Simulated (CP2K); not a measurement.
# PM6 run of CH5FSeSi2 (SMILES FC[SiH]1[SiH2][Se]1)

What is the energy difference between two shapes of CH5FSeSi2 at PM6? 

The calculation is run with CP2K 2026.2.

2 further runs of the same task are left out: 1 that didn't finish, 1 set aside as unsound or not needed.

### 1 The molecule

CH5FSeSi2 has 10 atoms, charge 0, and is taken as a singlet. As SMILES, `FC[SiH]1[SiH2][Se]1`. Geometry: a rough force-field guess. This is one conformer, not always the lowest.

Bond lengths: F1–C2 1.371 Å, C2–Si3 1.857 Å, Si3–Si4 2.275 Å, Si3–Se5 2.321 Å, Si4–Se5 2.266 Å, C2–H6 1.113 Å, C2–H7 1.102 Å, Si3–H8 1.439 Å, Si4–H9 1.416 Å, Si4–H10 1.502 Å. Some angles: F1–C2–Si3 107.5°, C2–Si3–Si4 113.2°, C2–Si3–Se5 111.9°, Si4–Si3–Se5 59.1°, Si3–Si4–Se5 61.5°, Si3–Se5–Si4 59.5°, F1–C2–H6 108.9°, F1–C2–H7 113.9°, Si3–C2–H6 110.7°, Si3–C2–H7 108.4°.

### 2 Energy and gradient at PM6

Contents of molecule.xyz:

```xyz
10

F     -2.265100    -0.057100     0.783400
C     -1.257100     0.848000     0.572200
Si    -0.185200     0.182900    -0.791200
Si     1.472600    -1.183000    -0.041000
Se     2.002200     0.942000    -0.623000
H     -0.673000     0.961600     1.512400
H     -1.611300     1.849600     0.278300
H     -0.613500     0.005800    -2.153300
H      1.845600    -2.181200    -0.973500
H      1.368100    -1.419600     1.438500
```

Contents of qs.inp:

```
&GLOBAL
  PROJECT qs
  RUN_TYPE ENERGY_FORCE
  PRINT_LEVEL MEDIUM
&END

&FORCE_EVAL
  METHOD QS
  &DFT
    CHARGE 0
    MULTIPLICITY 1
    &QS
      METHOD PM6
      EPS_DEFAULT 1.0E-10
      &SE
        &COULOMB
          CUTOFF [angstrom] 50
          RC_RANGE [angstrom] 0
        &END
        &EXCHANGE
          CUTOFF [angstrom] 50
          RC_RANGE [angstrom] 0
        &END
      &END
    &END
    &POISSON
      PERIODIC NONE
      POISSON_SOLVER ANALYTIC
    &END
    &SCF
      SCF_GUESS ATOMIC
      EPS_SCF 1.0E-07
      MAX_SCF 150
      ADDED_MOS 8
      &DIAGONALIZATION
        ALGORITHM STANDARD
      &END
      &MIXING
        METHOD DIRECT_P_MIXING
        ALPHA 0.4
      &END
    &END
    &PRINT
      &MOMENTS
        PERIODIC F
        REFERENCE COM
        MAX_MOMENT 1
      &END
      &MO ON
        ENERGIES T
        OCCUPATION_NUMBERS T
        NDIGITS 6
        &EACH
          QS_SCF 0
        &END
        ADD_LAST NUMERIC
      &END
      &HIRSHFELD OFF
      &END
    &END
  &END
  &SUBSYS
    &CELL
      ABC [angstrom] 12.3 12 11.7
      PERIODIC NONE
    &END
    &TOPOLOGY
      COORD_FILE_NAME molecule.xyz
      COORD_FILE_FORMAT XYZ
      &CENTER_COORDINATES
      &END
    &END
  &END
  &PRINT
    &FORCES ON
    &END
  &END
&END
```

Command:

```sh
$ OMP_NUM_THREADS=1 cp2k.psmp -i qs.inp -o qs.out
```

The program printed, shortened:

```text
CP2K| version string:                                       CP2K version 2026.2
[...]
 GLOBAL| Method name                                                        CP2K
[...]
 GLOBAL| Run type                                                   ENERGY_FORCE
[...]
                             - Atoms:                                         10
[...]
                             - Spherical basis functions:                     35
[...]
 Number of electrons:                                                         30
[...]
     1 P_Mix/Diag. 0.40E+00    0.0     0.76057556       -29.2687711722 -2.93E+01
[...]
    27 DIIS/Diag.  0.75E-07    0.0     0.00000006       -34.8459790408 -1.42E-13
  *** SCF run converged in    27 steps ***
  Core-core repulsion energy [eV]:                           1713.70236163274103
  Core Hamiltonian energy [eV]:                             -1499.53667221603450
  Two-electron integral energy [eV]:                        -2324.74600190512501
  Electronic energy [eV]:                                   -2661.90967316859724
  Total energy [eV]:                                         -948.20731153585575
  Atomic reference energy [eV]:                               947.00641689673898
  Heat of formation [kcal/mol]:                               -27.69329046055590
[...]
 SE_DIPOLE| Moment [Debye]         -0.31050576      -0.03006442      -0.03153234
 SE_DIPOLE| Derivative [a.u.]       0.00000000       0.00000000       0.00000000
 ENERGY| Total FORCE_EVAL ( QS ) energy [hartree]            -34.845979040768192
 FORCES| Atomic forces [hartree/bohr]
 FORCES|   Atom     x               y               z               |f|
 FORCES|      1 -7.12907553E-03  6.11573605E-03  3.51352583E-03   1.00284998E-02
 FORCES|      2  4.11008980E-03  3.70539308E-03 -7.65353887E-03   9.44454516E-03
 FORCES|      3  5.90016310E-02 -4.45549136E-02  1.94759575E-02   7.64568225E-02
 FORCES|      4 -5.46595184E-02  4.42116873E-02 -1.91032974E-03   7.03277016E-02
 FORCES|      5  8.52271224E-03  1.46042637E-02 -2.85841317E-03   1.71491011E-02
 FORCES|      6 -4.38306473E-03  1.89946703E-04  4.22685669E-03   6.09209764E-03
 FORCES|      7 -1.30661646E-02  3.40076398E-03  5.93240254E-03   1.47473134E-02
 FORCES|      8 -1.47351536E-02  6.07647784E-03 -1.13258791E-02   1.95531039E-02
 FORCES|      9  1.31911366E-02 -2.39388490E-02 -5.03960666E-03   2.77933843E-02
 FORCES|     10  9.14740723E-03 -9.81050595E-03 -4.36097505E-03   1.41045804E-02
 FORCES| Sum     9.71445147E-17 -7.91033905E-16  1.38777878E-17
 FORCES| Total atomic force                                       7.97097415E-16
[...]
```

Wall time 0.28 s (1 thread of Arm Neoverse V1, shared host).

### 3 The distorted shape

Changes to molecule.xyz since step 2:

```diff
@@ -4,3 +4,3 @@
 C     -1.257100     0.848000     0.572200
-Si    -0.185200     0.182900    -0.791200
+Si    -0.950799    -0.082788    -0.850071
 Si     1.472600    -1.183000    -0.041000
```

Contents of gas.inp:

```
&global
  project gas
  run_type ENERGY_FORCE
  print_level MEDIUM
&end global

&force_eval
  method Quickstep
  &dft
    charge 0
    multiplicity 1
    &qs
      method PM6
      eps_default 1.0E-10
      &se
        &coulomb
          cutoff [angstrom] 50
          rc_range [angstrom] 0
        &end coulomb
        &exchange
          cutoff [angstrom] 50
          rc_range [angstrom] 0
        &end exchange
      &end se
    &end qs
    &poisson
      periodic NONE
      poisson_solver ANALYTIC
    &end poisson
    &scf
      scf_guess ATOMIC
      eps_scf 1.0E-07
      max_scf 150
      added_mos 8
      &diagonalization
        algorithm STANDARD
      &end diagonalization
      &mixing
        method DIRECT_P_MIXING
        alpha 0.4
      &end mixing
    &end scf
    &print
      &moments
        periodic F
        reference COM
        max_moment 1
      &end moments
      &mo ON
        energies T
        occupation_numbers T
        ndigits 6
        &each
          qs_scf 0
        &end each
        add_last NUMERIC
      &end mo
      &hirshfeld OFF
      &end hirshfeld
    &end print
  &end dft
  &subsys
    &cell
      abc [angstrom] 12.3 12 11.7
      periodic NONE
    &end cell
    &topology
      coord_file_name molecule.xyz
      coord_file_format XYZ
      &center_coordinates
      &end center_coordinates
    &end topology
  &end subsys
  &print
    &forces ON
    &end forces
  &end print
&end force_eval
```

Command:

```sh
$ OMP_NUM_THREADS=1 cp2k.psmp -i gas.inp -o gas.out
```

The program printed, shortened:

```text
CP2K| version string:                                       CP2K version 2026.2
[...]
 GLOBAL| Method name                                                        CP2K
[...]
 GLOBAL| Run type                                                   ENERGY_FORCE
[...]
                             - Atoms:                                         10
[...]
                             - Spherical basis functions:                     35
[...]
 Number of electrons:                                                         30
[...]
     1 P_Mix/Diag. 0.40E+00    0.0     0.75807294       -29.2507459254 -2.93E+01
[...]
    27 DIIS/Diag.  0.10E-06    0.0     0.00000009       -34.7326688176 -2.13E-13
  *** SCF run converged in    27 steps ***
  Core-core repulsion energy [eV]:                           1712.82744231900460
  Core Hamiltonian energy [eV]:                             -1498.20186401245087
  Two-electron integral energy [eV]:                        -2319.49912373167172
  Electronic energy [eV]:                                   -2657.95142587828695
  Total energy [eV]:                                         -945.12398355928212
  Atomic reference energy [eV]:                               947.00641689673898
  Heat of formation [kcal/mol]:                                43.40994745814942
[...]
 SE_DIPOLE| Moment [Debye]          3.13847224       1.08379451      -0.17758104
 SE_DIPOLE| Derivative [a.u.]       0.00000000       0.00000000       0.00000000
 ENERGY| Total FORCE_EVAL ( QS ) energy [hartree]            -34.732668817634078
[...]
```

Wall time 0.28 s (1 thread of Arm Neoverse V1, shared host).

### 4 What came out

Level: PM6.

| quantity | value |
| --- | --- |
| first shape: total energy | -34.84598 Eh |
| first shape: dipole moment | 0.31 D |
| first shape: HOMO energy | -7.90 eV |
| first shape: LUMO energy | -1.38 eV |
| first shape: HOMO–LUMO gap | 6.53 eV |
| first shape: heat of formation at this unrelaxed shape | -27.7 kcal/mol |
| first shape: largest force on an atom | 3.932 eV/Å |
| distorted shape: total energy | -34.73267 Eh |
| distorted shape: dipole moment | 3.33 D |
| distorted shape: HOMO energy | -7.69 eV |
| distorted shape: LUMO energy | -2.02 eV |
| distorted shape: HOMO–LUMO gap | 5.67 eV |
| distorted shape: heat of formation at this unrelaxed shape | 43.4 kcal/mol |
| distorted shape: largest force on an atom | 6.091 eV/Å |
| energy change with the atoms displaced | 3.083 eV |

What this shows: With the atoms displaced the energy rises by 3.08 eV (297 kJ/mol). The first shape isn't relaxed at this level, so the change isn't measured from a minimum. The largest force (first shape) is 3.93 eV/Å: the shape isn't a stationary point for this species at this level.
